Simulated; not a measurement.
# Sc3B2P: one candidate of a structure search, part 3 of 3

Aim: relax a trial structure of Sc3B2P and see where it ends.

DFT PBE, scalar-relativistic, plane waves, PAW. Earlier steps stand in the parts before.

### Step 7. Changed: ecutrho_ratio 8, chi_scale 0.3

input.yaml reads:

```yaml
crystal:
  lattice:
    - [6.3800520972, 0.0, 0.0]
    - [-3.1900260486, 5.5252871936, 0.0]
    - [0.0, 0.0, 3.0330909977]
  atoms:
    - { symbol: Sc, position: [0.5, 0.0, 0.5] }
    - { symbol: Sc, position: [0.5, 0.5, 0.5] }
    - { symbol: Sc, position: [0.0, 0.5, 0.5] }
    - { symbol: B, position: [0.6666666667, 0.3333333333, 0.0] }
    - { symbol: B, position: [0.3333333333, 0.6666666667, 0.0] }
    - { symbol: P, position: [0.0, 0.0, 0.0] }
basis:
  ecutwfc: 420
  ecutrho_ratio: 8
kpoints:
  mp_grid: { grid: [6, 6, 12] }
hamiltonian:
  xc: pbe
scf:
  occupations: { method: gaussian, width: 0.1 }
  initial_density: { chi_scale: 0.3 }
output:
  forces: true
  eigenvalues: true
  stress: true
```

Run with:

```
$ dft run input.yaml --threads 1 --pin off --max-ram 2560MiB --backend cpu --events-out ev --progress --plain --runs-dir out
```

The program printed (excerpt; [...] marks lines left out):

```text
Warning: RAYON_NUM_THREADS=1 ignored (pool sized by the plan → 1); use --threads N
[...]
Pseudopotentials: kind: paw
Pseudopotential: Sc, paw, valence charge 11, recommended cutoff 420 eV (normal), Sc.paw
Pseudopotential: B, paw, valence charge 3, recommended cutoff 420 eV (normal), B.paw
Pseudopotential: P, paw, valence charge 5, recommended cutoff 420 eV (normal), P.paw
Functional definition: PBE
[...]
Crystal: 6 atoms, lattice volume = 106.921 Å³
[...]
  atom   3  Sc    -0.00000000     0.00000000     0.00000000
  atom   4  B      0.00000000     0.00000000     0.00000000
  atom   5  B     -0.00000000    -0.00000000     0.00000000
  atom   6  P      0.00000000     0.00000000     0.00000000
[...]
--- Stress (GPa, compression-positive) ---
       -0.016317       0.000000       0.000000
        0.000000      -0.016317       0.000000
        0.000000       0.000000       0.016529
  P = ⅓ Tr σ = -0.0054 GPa (-0.054 kbar)
--- Band table (eV; the first three rows and the last of 49) ---
[...]
```

It took 27 s on 1 thread of Intel Xeon at 2.50GHz (Skylake/Cascade Lake), shared host; peak memory 0.53 GiB.

```tsv
run	ending	energy change	pressure (GPa)	gap (eV)	force (eV/Å)	cycles	time
step 6	converged	0	0.0	0.00	0.00	-	2 min
variant	converged	0.0 meV/atom	0.0	0.00	0.00	10	27 s
```

Changing the numerical grids and start hardly moves the energy: 0.0 meV/atom.

### Step 8. Results

What follows sums up all 3 parts. Changes of volume or cell count from the first structure of part 1.

| quantity | value |
| --- | --- |
| symmetry at the end (tolerance 0.05 Å) | space group P6/mmm (No. 191) |
| conventional cell | a = 6.380 Å, b = 6.380 Å, c = 3.033 Å, α = 90.00°, β = 90.00°, γ = 120.00° |
| volume | 17.82 Å³/atom |
| energy over the elements, black P | +0.12 eV/atom |
| gap on the mesh | none (metal) |

The space group P6/mmm (No. 191) is kept, and the volume per atom grows by 15.3 % from the first guess. With a positive formation energy it can't be a ground state. No finished test with a distortion of lower symmetry is shown, so the end may be a saddle point. Other magnetic orders were not searched.
